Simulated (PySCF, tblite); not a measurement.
# C4H13B2FSi: geometry, infrared bands and NMR shifts

Aim: predict the infrared bands and NMR shifts of C4H13B2FSi (`CC[C@@H](C)B[SiH2]BF`).

The runs use tblite 0.8.0 and PySCF 2.14.0, with density-fitted response routines of our own; the level of theory stands in each step. All values are computed, except where a source is named. Atoms count from 0, in the outputs and in this text.

## (1) The molecule as given

21 atoms, charge 0, multiplicity 1; geometry from: force field or distance geometry start.

Bonds of the start (Å): C0–C1 1.54, C1–C2 1.56, C2–C3 1.53, C2–B4 1.60, B4–Si5 1.93, Si5–B6 1.94, B6–F7 1.44, C0–H8 1.11, C0–H9 1.12, C0–H10 1.10, C1–H11 1.12, C1–H12 1.09, C2–H13 1.10, C3–H14 1.11, C3–H15 1.09, C3–H16 1.12, B4–H17 1.19, Si5–H18 1.48, Si5–H19 1.47, B6–H20 1.18.

## (2) Optimising the geometry with GFN2-xTB

What the job is given:

```
{"job": {"kind": "relax", "xc": "GFN2-xTB", "basis": "xTB"}, "charge": 0, "multiplicity": 1}
C     -1.331600     1.239800     1.193100
C     -1.767500     0.189600     0.161900
C     -0.648300    -0.862600    -0.087800
C     -1.211000    -2.022500    -0.918600
B      0.590000    -0.211600    -0.855800
Si     2.336400    -0.129700    -0.028900
B      2.872800     1.727500     0.185200
F      2.014600     2.790400    -0.269100
H     -1.031500     0.756700     2.148200
H     -2.198200     1.921400     1.402100
H     -0.499300     1.848100     0.803500
H     -2.667700    -0.332000     0.574100
H     -2.062400     0.687600    -0.767100
H     -0.301500    -1.264700     0.880400
H     -0.422100    -2.783200    -1.079300
H     -1.597100    -1.679100    -1.880900
H     -2.039500    -2.518500    -0.356200
H      0.438000     0.264000    -1.932300
H      2.282600    -0.768300     1.300900
H      3.326500    -0.826800    -0.863600
H      3.907900     1.990700     0.690400
```

Launch:

```sh
$ OMP_NUM_THREADS=1 python probes_run.py task.json out
```

This one command runs all jobs of the session in turn.

The log of the run:

```text
step      E/eV     max force
  0    -655.94297    3.181
  1    -656.19333    1.576
  2    -656.24966    1.615
  3    -656.27930    0.601
  4    -656.30753    0.403
  5    -656.32194    0.327
  6    -656.33391    0.335
  7    -656.34362    0.291
  8    -656.35016    0.225
  9    -656.35510    0.208
 10    -656.35930    0.173
 11    -656.36257    0.096
 12    -656.36448    0.084
 13    -656.36551    0.071
 14    -656.36625    0.054
 15    -656.36687    0.054
 16    -656.36737    0.055
 17    -656.36786    0.065
 18    -656.36841    0.068
 19    -656.36905    0.058
 20    -656.36971    0.065
 21    -656.37039    0.069
 22    -656.37112    0.090
 23    -656.37190    0.080
 24    -656.37261    0.048
 25    -656.37319    0.055
 26    -656.37374    0.070
 27    -656.37437    0.095
 28    -656.37509    0.088
 29    -656.37580    0.074
 30    -656.37638    0.073
 31    -656.37678    0.041
 32    -656.37706    0.040
 33    -656.37725    0.033
 34    -656.37742    0.046
 35    -656.37759    0.039
 36    -656.37773    0.027
 37    -656.37784    0.023
 38    -656.37794    0.031
 39    -656.37806    0.040
 40    -656.37822    0.034
 41    -656.37837    0.029
 42    -656.37848    0.028
 43    -656.37857    0.023
 44    -656.37868    0.026
 45    -656.37883    0.029
 46    -656.37899    0.033
 47    -656.37915    0.032
 48    -656.37932    0.039
 49    -656.37956    0.046
 50    -656.37988    0.046
 51    -656.38024    0.049
 52    -656.38060    0.053
 53    -656.38099    0.048
 54    -656.38146    0.050
 55    -656.38196    0.052
 56    -656.38236    0.036
 57    -656.38263    0.031
 58    -656.38286    0.036
 59    -656.38315    0.040
 60    -656.38351    0.040
 61    -656.38383    0.041
 62    -656.38406    0.034
 63    -656.38427    0.038
 64    -656.38447    0.034
 65    -656.38465    0.027
 66    -656.38479    0.026
 67    -656.38493    0.026
 68    -656.38511    0.036
 69    -656.38532    0.034
 70    -656.38550    0.026
 71    -656.38562    0.021
 72    -656.38573    0.023
 73    -656.38585    0.032
 74    -656.38598    0.029
 75    -656.38609    0.028
 76    -656.38617    0.027
 77    -656.38625    0.027
 78    -656.38636    0.023
 79    -656.38645    0.019
 80    -656.38652    0.016
 81    -656.38659    0.022
 82    -656.38668    0.027
 83    -656.38681    0.030
 84    -656.38694    0.025
 85    -656.38702    0.017
 86    -656.38707    0.018
 87    -656.38712    0.017
 88    -656.38719    0.023
 89    -656.38727    0.026
 90    -656.38737    0.022
 91    -656.38746    0.025
 92    -656.38755    0.024
 93    -656.38763    0.026
 94    -656.38771    0.020
 95    -656.38780    0.024
 96    -656.38791    0.027
 97    -656.38803    0.026
 98    -656.38812    0.025
 99    -656.38819    0.018
100    -656.38824    0.015
101    -656.38827    0.011
102    -656.38831    0.013
103    -656.38833    0.016
104    -656.38837    0.014
105    -656.38841    0.017
106    -656.38846    0.018
107    -656.38853    0.024
108    -656.38864    0.040
109    -656.38882    0.047
110    -656.38908    0.037
111    -656.38932    0.035
112    -656.38949    0.032
113    -656.38960    0.029
114    -656.38972    0.033
115    -656.38991    0.056
116    -656.39022    0.071
117    -656.39061    0.064
118    -656.39112    0.065
119    -656.39176    0.070
120    -656.39253    0.129
121    -656.39339    0.136
122    -656.39471    0.112
123    -656.39621    0.116
124    -656.39696    0.057
125    -656.39758    0.074
126    -656.39830    0.089
127    -656.39908    0.066
128    -656.40046    0.054
129    -656.40003    0.151
130    -656.40144    0.063
131    -656.40183    0.060
132    -656.40250    0.061
133    -656.40358    0.102
134    -656.40445    0.066
135    -656.40534    0.073
136    -656.40642    0.060
137    -656.40769    0.089
138    -656.40851    0.066
139    -656.40844    0.144
140    -656.40966    0.076
141    -656.41009    0.039
142    -656.41065    0.036
143    -656.41112    0.125
144    -656.41162    0.045
145    -656.41186    0.030
146    -656.41218    0.031
147    -656.41233    0.040
148    -656.41260    0.045
149    -656.41288    0.053
150    -656.41316    0.055
151    -656.41355    0.048
152    -656.41403    0.042
153    -656.41432    0.085
154    -656.41498    0.059
155    -656.41547    0.044
156    -656.41650    0.087
157    -656.41702    0.060
158    -656.41765    0.059
159    -656.41813    0.137
160    -656.41878    0.066
161    -656.41915    0.057
162    -656.42029    0.114
163    -656.42085    0.044
164    -656.42144    0.059
165    -656.42183    0.056
166    -656.42232    0.050
167    -656.42275    0.081
168    -656.42315    0.085
169    -656.42370    0.066
170    -656.42416    0.043
171    -656.42453    0.032
172    -656.42483    0.050
173    -656.42489    0.146
174    -656.42534    0.048
175    -656.42554    0.027
176    -656.42581    0.035
177    -656.42599    0.038
178    -656.42625    0.039
179    -656.42648    0.037
180    -656.42668    0.029
181    -656.42685    0.028
182    -656.42703    0.036
183    -656.42724    0.039
184    -656.42748    0.033
185    -656.42770    0.032
186    -656.42790    0.043
187    -656.42813    0.042
188    -656.42848    0.034
189    -656.42889    0.035
190    -656.42919    0.032
191    -656.42935    0.025
192    -656.42947    0.039
193    -656.42960    0.025
194    -656.42973    0.036
195    -656.42982    0.025
196    -656.42987    0.023
197    -656.42992    0.018
198    -656.42998    0.017
199    -656.43005    0.020
200    -656.43013    0.024
201    -656.43023    0.022
202    -656.43033    0.028
203    -656.43042    0.016
204    -656.43047    0.036
205    -656.43051    0.014
206    -656.43055    0.013
207    -656.43060    0.009
```

The steps of the relaxation: (not every step is listed)

```csv
step,energy from step 0 (eV),largest force (eV/Å)
0,0.0000,3.1807
1,-0.2504,1.5764
2,-0.3067,1.6151
3,-0.3363,0.6014
4,-0.3646,0.4028
5,-0.3790,0.3269
6,-0.3909,0.3350
7,-0.4007,0.2912
8,-0.4072,0.2247
27,-0.4314,0.0955
46,-0.4360,0.0325
65,-0.4417,0.0270
84,-0.4440,0.0252
103,-0.4454,0.0163
122,-0.4517,0.1121
141,-0.4671,0.0385
160,-0.4758,0.0660
179,-0.4835,0.0367
198,-0.4870,0.0171
202,-0.4874,0.0285
203,-0.4875,0.0162
204,-0.4875,0.0364
205,-0.4875,0.0137
206,-0.4876,0.0132
207,-0.4876,0.0094
```

Close pairs (by a distance rule), those that changed most:

| bond | before (Å) | after (Å) | change (Å) |
| --- | --- | --- | --- |
| B6–F7 | 1.440 | 1.319 | -0.121 |
| Si5–B6 | 1.945 | 1.979 | +0.034 |
| C0–H9 | 1.122 | 1.088 | -0.034 |
| C3–H16 | 1.117 | 1.089 | -0.029 |
| B4–Si5 | 1.934 | 1.960 | +0.026 |
| C1–H11 | 1.119 | 1.094 | -0.025 |
| C0–H8 | 1.112 | 1.089 | -0.023 |
| C1–C2 | 1.556 | 1.536 | -0.021 |

The next job starts from the end point, and lists it.

## (3) Infrared spectrum with GFN2-xTB

What the job is given:

```
{"job": {"kind": "ir", "xc": "GFN2-xTB", "basis": "xTB"}, "charge": 0, "multiplicity": 1}
C     -1.541862     1.469645     0.903928
C     -1.867045     0.157131     0.199618
C     -0.608710    -0.704525     0.020306
C     -0.985852    -2.055183    -0.619790
B      0.487536    -0.051378    -0.920430
Si     2.392778    -0.196242    -0.484507
B      2.835448     1.363847     0.650410
F      3.090804     2.528127     0.086030
H     -1.090611     1.280793     1.876562
H     -2.442881     2.060955     1.052652
H     -0.838855     2.054031     0.312373
H     -2.610548    -0.391868     0.784414
H     -2.306215     0.370381    -0.777387
H     -0.223384    -0.929760     1.022345
H     -0.111625    -2.697240    -0.699578
H     -1.395696    -1.907220    -1.616645
H     -1.734255    -2.562750    -0.013750
H      0.105855     0.531127    -1.865637
H      2.727287    -1.450394     0.225308
H      3.278169    -0.251571    -1.666382
H      2.830741     1.399037     1.830272
```

The log of the run:

```text
mode    cm-1     km/mol
  1      10.9      0.03
  2      26.6      0.16
  3      46.2      1.19
  4      91.7      0.27
  5     117.7      0.08
  6     160.4      1.03
  7     196.1      0.68
  8     211.0      0.27
  9     236.8      4.16
 10     251.8      5.56
 11     272.9      2.02
 12     368.0      3.06
 13     425.9      9.74
 14     451.7     45.23
 15     518.8     39.12
 16     556.0      7.53
 17     633.1      9.28
 18     668.8     41.99
 19     693.9     13.15
 20     698.2     18.74
 21     818.2     10.22
 22     854.9    277.65
 23     866.9      1.71
 24     915.3     13.09
 25     986.1      7.35
 26    1017.2     60.40
 27    1039.8      5.61
 28    1052.3     20.96
 29    1064.4     53.30
 30    1100.7      5.15
 31    1119.8     10.45
 32    1175.0     18.25
 33    1245.3    183.19
 34    1249.4    143.93
 35    1282.0      3.25
 36    1323.3      2.38
 37    1349.2      1.28
 38    1403.1      1.28
 39    1415.5      2.11
 40    1497.2      0.88
 41    1501.2      3.11
 42    1503.3      3.21
 43    1504.6      1.54
 44    1507.7      1.38
 45    2135.7    434.87
 46    2150.9    283.71
 47    2556.7    155.95
 48    2611.8    100.63
 49    2910.3     47.03
 50    2951.8     51.20
 51    2977.9     34.69
 52    3013.5     31.41
 53    3017.0     73.27
 54    3023.3     40.16
 55    3028.8     58.44
 56    3032.2     35.30
 57    3034.9     22.36
```

The strongest bands and the atoms that carry them (share of the mass-weighted mode):

```
cm⁻¹  km/mol                                 atoms
 855   277.6                    H18 49 %, H19 47 %
1245   183.2  B6 30 %, H12 13 %, H11 13 %, F7 12 %
1249   143.9  B6 35 %, F7 14 %, H12 14 %, H11 11 %
2136   434.9                              H18 88 %
2151   283.7                              H19 88 %
2557   155.9                              H20 92 %
2612   100.6                              H17 92 %
3017    73.3                     H10 65 %, H8 23 %
```

## (4) Shielding tensors: PBE0/pcSseg-1

The job, as its differences from that of step 3:

```diff
@@ -1,2 +1,2 @@
-{"job": {"kind": "ir", "xc": "GFN2-xTB", "basis": "xTB"}, "charge": 0, "multiplicity": 1}
+{"job": {"kind": "nmr", "xc": "PBE0", "basis": "pcSseg-1"}, "charge": 0, "multiplicity": 1}
 C     -1.541862     1.469645     0.903928
```

With the program's defaults for keys left out, this is: GIAO PBE0/pcSseg-1 NMR shielding, non-relativistic, gas phase.

The log of the run:

```text
coarse grid: 17288 points
cycle   1  E = -598.6363170654  dE =  4.537e-01  |g| = 5.549e-01  |ddm| = 3.852e+00
cycle   2  E = -598.5850705725  dE =  5.125e-02  |g| = 7.968e-01  |ddm| = 1.062e+00
cycle   3  E = -598.7031160342  dE = -1.180e-01  |g| = 7.861e-02  |ddm| = 6.531e-01
cycle   4  E = -598.7040882064  dE = -9.722e-04  |g| = 3.360e-02  |ddm| = 8.121e-02
cycle   5  E = -598.7043277163  dE = -2.395e-04  |g| = 5.142e-03  |ddm| = 3.253e-02
cycle   6  E = -598.7043337337  dE = -6.017e-06  |g| = 2.281e-03  |ddm| = 8.296e-03
final grid: 160616 points
cycle   7  E = -598.7544780993  dE = -6.143e-05  |g| = 9.803e-03  |ddm| = 3.256e-02
cycle   8  E = -598.7544650032  dE =  1.310e-05  |g| = 1.212e-02  |ddm| = 2.104e-02
cycle   9  E = -598.7545036311  dE = -3.863e-05  |g| = 6.450e-04  |ddm| = 1.200e-02
cycle  10  E = -598.7545037292  dE = -9.809e-08  |g| = 2.236e-04  |ddm| = 7.973e-04
cycle  11  E = -598.7545037401  dE = -1.092e-08  |g| = 6.415e-05  |ddm| = 1.979e-04
cycle  12  E = -598.7545037408  dE = -6.474e-10  |g| = 2.464e-05  |ddm| = 7.368e-05
converged SCF energy = -598.7545037408

GIAO shielding tensors (ppm)
atom      isotropic    diamagn.    paramagn.     s11        s22        s33       span
  0 C      166.992     249.119     -82.127    152.566    161.361    187.050     34.484
  1 C      148.231     248.847    -100.616    133.757    141.479    169.459     35.702
  2 C      137.895     250.984    -113.090    108.141    138.288    167.255     59.114
  3 C      175.391     247.518     -72.127    162.587    173.025    190.560     27.972
  4 B      -17.324     198.548    -215.872   -133.223    -47.221    128.471    261.695
  5 Si     453.043     882.670    -429.627    438.450    445.324    475.356     36.906
  6 B       23.080     193.341    -170.261    -74.150     55.667     87.724    161.874
  7 F       88.775     464.796    -376.021   -206.232    -68.928    541.486    747.719
  8 H       30.852      31.840      -0.988     27.350     29.555     35.651      8.301
  9 H       30.534      28.893       1.641     25.926     27.522     38.154     12.227
 10 H       31.535      32.522      -0.987     27.518     30.353     36.734      9.216
 11 H       30.113      32.032      -1.919     25.953     29.407     34.978      9.025
 12 H       29.954      32.502      -2.548     26.240     29.618     34.005      7.765
 13 H       29.049      35.407      -6.358     25.155     29.253     32.739      7.584
 14 H       30.925      30.490       0.435     25.554     29.445     37.777     12.223
 15 H       31.218      30.511       0.706     26.698     29.321     37.635     10.937
 16 H       30.398      30.019       0.379     26.852     27.905     36.438      9.586
 17 H       21.436      32.517     -11.081      9.110     27.134     28.065     18.955
 18 H       27.944      29.753      -1.809     24.934     27.436     31.461      6.527
 19 H       28.082      29.186      -1.104     24.913     26.078     33.256      8.343
 20 H       24.936      29.508      -4.572     21.404     24.887     28.518      7.114
```

It took 69 s on 1 thread of Arm Neoverse N1, shared host; peak memory 0.93 GiB.

The references, computed at this level on geometries of the same kind, shield at (ppm): ¹H TMS 31.72, ¹³C TMS 186.9, ²⁹Si TMS 349.2, ¹⁹F CFCl3 170.9, ¹¹B BF3·OEt2 100.1. Their shielding less the atom's gives the shift. The references are single molecules in the gas phase, so shifts against H2O, NH3, PH3, H3PO4 or CFCl3 are not on the usual liquid scales and can be off by tens of ppm. Atoms listed in one row are averaged.

| atoms | environment | σ (ppm) | δ (ppm) | δ scaled to CDCl3 |
| --- | --- | --- | --- | --- |
| C2 | sp3 CH bonded to B | 137.9 | 49.0 | 45.9 |
| C1 | sp3 CH2 | 148.2 | 38.7 | 35.9 |
| C0 | methyl carbon | 167.0 | 19.9 | 17.5 |
| C3 | methyl carbon | 175.4 | 11.5 | 9.3 |
| H17 | hydrogen on a boron bonded to C, Si | 21.44 | 10.28 | – |
| H20 | hydrogen on a boron bonded to F, Si | 24.94 | 6.78 | – |
| H18 | hydrogen on a silicon bonded to 2 B | 27.94 | 3.77 | – |
| H19 | hydrogen on a silicon bonded to 2 B | 28.08 | 3.63 | – |
| H13 | hydrogen on an sp3 CH bonded to B | 29.05 | 2.67 | 2.62 |
| H12 | hydrogen on an sp3 CH2 | 29.95 | 1.76 | 1.77 |
| H11 | hydrogen on an sp3 CH2 | 30.11 | 1.60 | 1.62 |
| H14, H15, H16 | hydrogen on a methyl carbon | 30.85 | 0.87 | 0.93 |
| H8, H9, H10 | hydrogen on a methyl carbon | 30.97 | 0.74 | 0.81 |
| B4 | boron bonded to C, Si, H | -17.3 | 117.4 | – |
| B6 | boron bonded to F, Si, H | 23.1 | 77.0 | – |
| Si5 | silicon bonded to 2 B, 2 H | 453.0 | -103.9 | – |
| F7 | fluorine bonded to B | 88.8 | 82.2 | – |

The scaled column applies a straight-line fit of computed shieldings to shifts measured in CDCl3, and one for carbons that bear F (root-mean-square error 0.16 ppm for H, 1.9 ppm for C).

The run also stored atomic charges by several schemes (e):

```
atoms  Mulliken    IAO  Hirshfeld  ESP fit
   C0     -0.27  -0.41      -0.12    -0.32
   C1     -0.21  -0.24      -0.06     0.08
   C2     -0.50  -0.22      -0.09     0.26
   C3     -0.24  -0.40      -0.11    -0.55
   B4      0.00  -0.06       0.10     0.22
  Si5      0.16   0.38       0.17    -0.13
   B6      0.30   0.20       0.16     0.52
   F7     -0.27  -0.28      -0.12    -0.26
```

Mayer bond orders: C0–C1 1.06, C1–C2 1.02, C2–C3 1.03, C2–B4 0.93, B4–Si5 0.97, Si5–B6 0.93, B6–F7 1.14.

## (5) What came out

| quantity | value |
| --- | --- |
| strongest single infrared mode (GFN2-xTB) | 2136 cm⁻¹, 435 km/mol |
| zero-point energy (GFN2-xTB) | 102.7 kcal/mol |
| ¹³C shifts against TMS (PBE0/pcSseg-1) | 49.0, 38.7, 19.9, 11.5 ppm |
| ¹H shifts against TMS (PBE0/pcSseg-1, means over atoms taken as alike) | 10.28, 6.78, 3.77, 3.63, 2.67, 1.76, 1.60, 0.87, 0.74 ppm |
| ¹¹B shifts against BF3·OEt2 (PBE0/pcSseg-1) | 117.4, 77.0 ppm |
| ²⁹Si shifts against TMS (PBE0/pcSseg-1) | -103.9 ppm |
| ¹⁹F shifts against CFCl3 (PBE0/pcSseg-1) | 82.2 ppm |

What this shows: Over 207 steps the energy fell by 0.488 eV; of the close pairs, B6–F7 changed most, 1.440 to 1.319 Å. All 57 modes are real, so the xTB geometry is a minimum. The strongest single mode, at 2136 cm⁻¹, moves mainly H18. Unscaled tight-binding wavenumbers are off by several per cent, some by more. Its intensities can rank the bands wrongly. At PBE0/pcSseg-1: The widest tensor belongs to F7: span 748 ppm, with a paramagnetic part of -376 ppm.
